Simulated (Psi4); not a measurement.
# SnGeH6 (SMILES [GeH3][SnH3]): PBE/def2-SVP (core potential)

What is the vertical singlet–triplet gap of SnGeH6 at PBE/def2-SVP (core potential)? The job is set up through a QCSchema input.

The results are computed with Psi4 1.11.

2 further runs of the same task are left out: 2 set aside as unsound or not needed. Runs told in other sessions of the task aren't counted.

### Step 1. Starting point

SnGeH6 has 8 atoms, charge 0, and is taken as a singlet. SMILES: `[GeH3][SnH3]`. Geometry: relaxed at PBE0-D4/def2-TZVP.

Bond lengths: Ge1–Sn2 2.595 Å, Ge1–H3 1.538 Å, Ge1–H4 1.538 Å, Ge1–H5 1.538 Å, Sn2–H6 1.707 Å, Sn2–H7 1.707 Å, Sn2–H8 1.707 Å. Some angles: Ge1–Sn2–H6 110.4°, Ge1–Sn2–H7 110.5°, Ge1–Sn2–H8 110.4°, Sn2–Ge1–H3 110.4°, Sn2–Ge1–H4 110.4°, Sn2–Ge1–H5 110.4°, H6–Sn2–H7 108.5°, H6–Sn2–H8 108.5°, H7–Sn2–H8 108.5°, H3–Ge1–H4 108.5°.

### Step 2. Energy and gradient at PBE/def2-SVP (core potential)

Input file input.json:

```json
{
  "schema_name": "qcschema_input",
  "schema_version": 1,
  "molecule": {
    "schema_name": "qcschema_molecule",
    "schema_version": 2,
    "symbols": ["Ge", "Sn", "H", "H", "H", "H", "H", "H"],
    "geometry": [-1.42504247, 0.54008373, -1.96777181, 1.42012918, -0.54858749, 1.87517523, -3.45971059, 2.47043896, -1.20847986, -2.74652795, -1.84928599, -2.96120084, 0.16535104, 1.67524221, -4.11828014, -0.35451262, -1.76273653, 4.28060762, 3.64906115, -2.72914247, 1.04653033, 2.92510707, 2.09589524, 2.94816173],
    "molecular_charge": 0,
    "molecular_multiplicity": 1,
    "fix_symmetry": "c1"
  },
  "driver": "gradient",
  "model": {
    "method": "pbe",
    "basis": "def2-SVP"
  },
  "keywords": {
    "puream": true,
    "e_convergence": 1e-09,
    "d_convergence": 1e-08,
    "scf_type": "pk",
    "dft_radial_points": 99,
    "dft_spherical_points": 590,
    "scf_properties": ["WIBERG_LOWDIN_INDICES", "MAYER_INDICES", "QUADRUPOLE"]
  }
}
```

Run with:

```bash
$ psi4 --qcschema input.json -n 1 --memory 2200MB
```

stdout:

```text
[...]
    !!!  WARNING: ECP capability is in beta. Please check occupations closely.  !!!
[...]
  Running in c1 symmetry.
[...]
  Nuclear repulsion =  223.743527044746543
[...]
  Multiplicity = 1
[...]
  Nalpha       = 30
  Nbeta        = 30
[...]
    Number of basis functions: 88
[...]
   @RKS iter   1: -2292.59158103174286   -2.47002e+00   2.87375e-02 DIIS/ADIIS
[...]
   @RKS iter  12: -2294.27506004891711   -8.64020e-12   5.47440e-09 DIIS
[...]
  @RKS Final Energy: -2294.27506004891711
   => Energetics <=
    Nuclear Repulsion Energy =            223.7435270447465427
    One-Electron Energy =               -3720.3280189854294804
    Two-Electron Energy =                1301.2082931084289612
    DFT Exchange-Correlation Energy =     -98.8988612166629650
    Empirical Dispersion Energy =           0.0000000000000000
    VV10 Nonlocal Energy =                  0.0000000000000000
    Total Energy =                      -2294.2750600489171120
[...]
 Multipole Moments:
 ------------------------------------------------------------------------------------
     Multipole            Electronic (a.u.)      Nuclear  (a.u.)        Total (a.u.)
 ------------------------------------------------------------------------------------
 L = 1.  Multiply by 2.5417464519 to convert [e a0] to [Debye]
 Dipole X            :         33.7037993          -33.7272120           -0.0234126
 Dipole Y            :        -12.8963179           12.9052945            0.0089766
 Dipole Z            :         45.5203414          -45.5524115           -0.0320701
 Magnitude           :                                                    0.0407090
 L = 2.  Multiply by 1.3450342976 to convert [e a0^2] to [Debye ang]
 Quadrupole XX       :       -201.8560374          166.4983359          -35.3577014
 Quadrupole XY       :         54.2920618          -54.2077471            0.0843147
[...]
  -Total Gradient:
     Atom            X                  Y                   Z
    ------   -----------------  -----------------  -----------------
       1       -0.000516433080     0.000178359624    -0.000668394835
       2        0.000868784058    -0.000323658338     0.001153303685
       3        0.003313062167    -0.003055286763    -0.000947701269
       4        0.002220666318     0.003641399162     0.001759442383
       5       -0.002292599161    -0.001816057847     0.003560358973
       6        0.002982572524     0.002131679242    -0.004251591515
       7       -0.003914595099     0.003781791702     0.001340286702
       8       -0.002662497603    -0.004537359742    -0.001946606115
[...]
```

The result, in JSON:

```text
{
 "driver": "gradient",
 "model": {
  "method": "pbe",
  "basis": "def2-SVP"
 },
 "success": true,
 "return_result": [-0.0005164330801458797, 0.0001783596236130166, -0.0006683948348809449, 0.0008687840579258942, -0.00032365833802594154, 0.001153303685042302, 0.0033130621670846294, -0.003055286762551346, -0.0009477012688605679, 0.0022206663177205266, 0.0036413991617877117, 0.0017594423831236647, -0.0022925991612375574, -0.0018160578465748756, 0.0035603589734687774, 0.002982572524055871, 0.002131679241813872, -0.0042515915150952155, -0.003914595098606588, 0.0037817917019348363, 0.0013402867020592193, -0.0026624976030260317, -0.004537359742004324, -0.0019466061148378233],
 "properties": {
  "calcinfo_nbasis": 88,
  "calcinfo_nmo": 88,
  "calcinfo_nalpha": 30,
  "calcinfo_nbeta": 30,
  "calcinfo_natom": 8,
  "nuclear_repulsion_energy": 223.74352704474654,
  "return_energy": -2294.275060048917,
  "return_gradient": [-0.0005164330801458797, 0.0001783596236130166, -0.0006683948348809449, 0.0008687840579258942, -0.00032365833802594154, 0.001153303685042302, 0.0033130621670846294, -0.003055286762551346, -0.0009477012688605679, 0.0022206663177205266, 0.0036413991617877117, 0.0017594423831236647, -0.0022925991612375574, -0.0018160578465748756, 0.0035603589734687774, 0.002982572524055871, 0.002131679241813872, -0.0042515915150952155, -0.003914595098606588, 0.0037817917019348363, 0.0013402867020592193, -0.0026624976030260317, -0.004537359742004324, -0.0019466061148378233],
  "scf_one_electron_energy": -3720.3280189854295,
  "scf_two_electron_energy": 1301.208293108429,
  "scf_xc_energy": -98.89886121666297,
  "scf_dipole_moment": [-0.02341262258235588, 0.008976572292958451, -0.032070088877048875],
  "scf_total_energy": -2294.275060048917,
  "scf_total_gradient": [-0.0005164330801458797, 0.0001783596236130166, -0.0006683948348809449, 0.0008687840579258942, -0.00032365833802594154, 0.001153303685042302, 0.0033130621670846294, -0.003055286762551346, -0.0009477012688605679, 0.0022206663177205266, 0.0036413991617877117, 0.0017594423831236647, -0.0022925991612375574, -0.0018160578465748756, 0.0035603589734687774, 0.002982572524055871, 0.002131679241813872, -0.0042515915150952155, -0.003914595098606588, 0.0037817917019348363, 0.0013402867020592193, -0.0026624976030260317, -0.004537359742004324, -0.0019466061148378233],
  "scf_iterations": 12
 }
}
```

It took 13 s on 1 thread of AMD EPYC 9R45 (Zen 5), shared host; peak memory 1.2 GiB.

### Step 3. The triplet

Input file geh6sn.json:

```json
{
 "schema_name": "qcschema_input",
 "schema_version": 1,
 "molecule": {
  "schema_name": "qcschema_molecule",
  "schema_version": 2,
  "symbols": ["Ge", "Sn", "H", "H", "H", "H", "H", "H"],
  "geometry": [-1.42504247, 0.54008373, -1.96777181, 1.42012918, -0.54858749, 1.87517523, -3.45971059, 2.47043896, -1.20847986, -2.74652795, -1.84928599, -2.96120084, 0.16535104, 1.67524221, -4.11828014, -0.35451262, -1.76273653, 4.28060762, 3.64906115, -2.72914247, 1.04653033, 2.92510707, 2.09589524, 2.94816173],
  "molecular_charge": 0,
  "molecular_multiplicity": 3,
  "fix_symmetry": "c1"
 },
 "driver": "gradient",
 "model": {
  "method": "pbe",
  "basis": "def2-SVP"
 },
 "keywords": {
  "reference": "uks",
  "puream": true,
  "e_convergence": 1e-09,
  "d_convergence": 1e-08,
  "scf_type": "pk",
  "dft_radial_points": 99,
  "dft_spherical_points": 590,
  "maxiter": 100,
  "scf_properties": ["MULLIKEN_CHARGES", "LOWDIN_CHARGES", "WIBERG_LOWDIN_INDICES"]
 }
}
```

Run with:

```bash
$ psi4 --qcschema geh6sn.json -n 1 --memory 2200MB
```

stdout:

```text
[...]
  Running in c1 symmetry.
[...]
  Nuclear repulsion =  223.743527044746543
[...]
  Multiplicity = 3
[...]
  Nalpha       = 31
  Nbeta        = 29
[...]
    Number of basis functions: 88
[...]
   @UKS iter   1: -2292.19617339903061   -2.07461e+00   2.91405e-02 ADIIS/DIIS
[...]
   @UKS iter  18: -2294.06456140655791   -3.18323e-12   9.74901e-09 DIIS
[...]
   @S^2 Observed:                2.002073927E+00
[...]
  @UKS Final Energy: -2294.06456140655791
   => Energetics <=
    Nuclear Repulsion Energy =            223.7435270447465427
    One-Electron Energy =               -3719.3161897992586091
    Two-Electron Energy =                1300.4016390313697684
    DFT Exchange-Correlation Energy =     -98.8935376834158433
    Empirical Dispersion Energy =           0.0000000000000000
    VV10 Nonlocal Energy =                  0.0000000000000000
    Total Energy =                      -2294.0645614065579139
  UHF NO Occupations:
  HONO-2 :   29  A 1.9996025
  HONO-1 :   30  A 1.0000000
[...]
 Multipole Moments:
 ------------------------------------------------------------------------------------
     Multipole            Electronic (a.u.)      Nuclear  (a.u.)        Total (a.u.)
 ------------------------------------------------------------------------------------
 L = 1.  Multiply by 2.5417464519 to convert [e a0] to [Debye]
 Dipole X            :         33.5088934          -33.7272120           -0.2183185
 Dipole Y            :        -12.8220160           12.9052945            0.0832785
 Dipole Z            :         45.2583568          -45.5524115           -0.2940547
 Magnitude           :                                                    0.3755881
[...]
  Mulliken Charges: (a.u.)
   Center  Symbol    Alpha    Beta     Spin     Total
       1    GE    16.28652 15.55477  0.73175  0.15870
       2    SN    11.39441 10.54208  0.85233  0.06351
       3     H     0.54217  0.48450  0.05767 -0.02667
       4     H     0.54215  0.48452  0.05763 -0.02667
       5     H     0.54192  0.48460  0.05732 -0.02653
       6     H     0.56408  0.48328  0.08080 -0.04736
       7     H     0.56440  0.48311  0.08129 -0.04751
       8     H     0.56434  0.48314  0.08120 -0.04748
   Total alpha = 31.00000, Total beta = 29.00000, Total charge = -0.00000
[...]
  -Total Gradient:
     Atom            X                  Y                   Z
    ------   -----------------  -----------------  -----------------
       1        0.053878059718    -0.020583278463     0.072646364933
       2       -0.047352552650     0.018070632186    -0.063800418094
       3        0.007667236969    -0.007968786948    -0.004905809749
       4        0.004573124868     0.010870441348     0.002726713376
       5       -0.008134881952    -0.004457624358     0.007701648326
       6        0.007623415568     0.005769613168    -0.011721282042
       7       -0.010806362006     0.010248687465     0.003047852242
       8       -0.007449530115    -0.011948651561    -0.005696550639
[...]
```

The result, in JSON:

```text
{
 "driver": "gradient",
 "model": {
  "method": "pbe",
  "basis": "def2-SVP"
 },
 "success": true,
 "return_result": [0.05387805971783097, -0.02058327846333418, 0.07264636493349383, -0.0473525526499928, 0.018070632186330107, -0.06380041809407933, 0.007667236969307059, -0.007968786948240061, -0.004905809748874279, 0.004573124867745332, 0.010870441348463558, 0.0027267133762174794, -0.008134881951680453, -0.004457624357560586, 0.007701648325732016, 0.007623415568348849, 0.005769613168364045, -0.011721282041930833, -0.010806362006376719, 0.010248687464728332, 0.0030478522418167786, -0.007449530115147943, -0.011948651561034931, -0.005696550638712161],
 "properties": {
  "calcinfo_nbasis": 88,
  "calcinfo_nmo": 88,
  "calcinfo_nalpha": 31,
  "calcinfo_nbeta": 29,
  "calcinfo_natom": 8,
  "nuclear_repulsion_energy": 223.74352704474654,
  "return_energy": -2294.064561406558,
  "return_gradient": [0.05387805971783097, -0.02058327846333418, 0.07264636493349383, -0.0473525526499928, 0.018070632186330107, -0.06380041809407933, 0.007667236969307059, -0.007968786948240061, -0.004905809748874279, 0.004573124867745332, 0.010870441348463558, 0.0027267133762174794, -0.008134881951680453, -0.004457624357560586, 0.007701648325732016, 0.007623415568348849, 0.005769613168364045, -0.011721282041930833, -0.010806362006376719, 0.010248687464728332, 0.0030478522418167786, -0.007449530115147943, -0.011948651561034931, -0.005696550638712161],
  "scf_one_electron_energy": -3719.3161897992586,
  "scf_two_electron_energy": 1300.4016390313698,
  "scf_xc_energy": -98.89353768341584,
  "scf_dipole_moment": [-0.21831852117092865, 0.08327850054363495, -0.29405469340284185],
  "scf_total_energy": -2294.064561406558,
  "scf_total_gradient": [0.05387805971783097, -0.02058327846333418, 0.07264636493349383, -0.0473525526499928, 0.018070632186330107, -0.06380041809407933, 0.007667236969307059, -0.007968786948240061, -0.004905809748874279, 0.004573124867745332, 0.010870441348463558, 0.0027267133762174794, -0.008134881951680453, -0.004457624357560586, 0.007701648325732016, 0.007623415568348849, 0.005769613168364045, -0.011721282041930833, -0.010806362006376719, 0.010248687464728332, 0.0030478522418167786, -0.007449530115147943, -0.011948651561034931, -0.005696550638712161],
  "scf_iterations": 18
 }
}
```

Run time: 24 s. Hardware: 1 thread of AMD EPYC 9R45 (Zen 5), shared host; peak memory 1.2 GiB.

### Step 4. Results

At PBE/def2-SVP (core potential):

| quantity | value |
| --- | --- |
| singlet: total energy | -2294.27506 Eh |
| singlet: dipole moment | 0.10 D |
| singlet: HOMO energy | -6.85 eV |
| singlet: LUMO energy | -0.72 eV |
| singlet: HOMO–LUMO gap | 6.13 eV |
| singlet: largest force on an atom | 0.289 eV/Å |
| triplet: total energy | -2294.06456 Eh |
| triplet: dipole moment | 0.95 D |
| triplet: HOMO energy (highest over α and β) | -1.52 eV |
| triplet: ⟨S²⟩ | 2.002 |
| triplet: largest force on an atom | 4.770 eV/Å |
| vertical energy of the triplet above the singlet | 5.728 eV |

At this shape the triplet lies 5.73 eV (553 kJ/mol) above the singlet. The largest force (singlet) is 0.29 eV/Å: the shape isn't a stationary point for this species at this level.
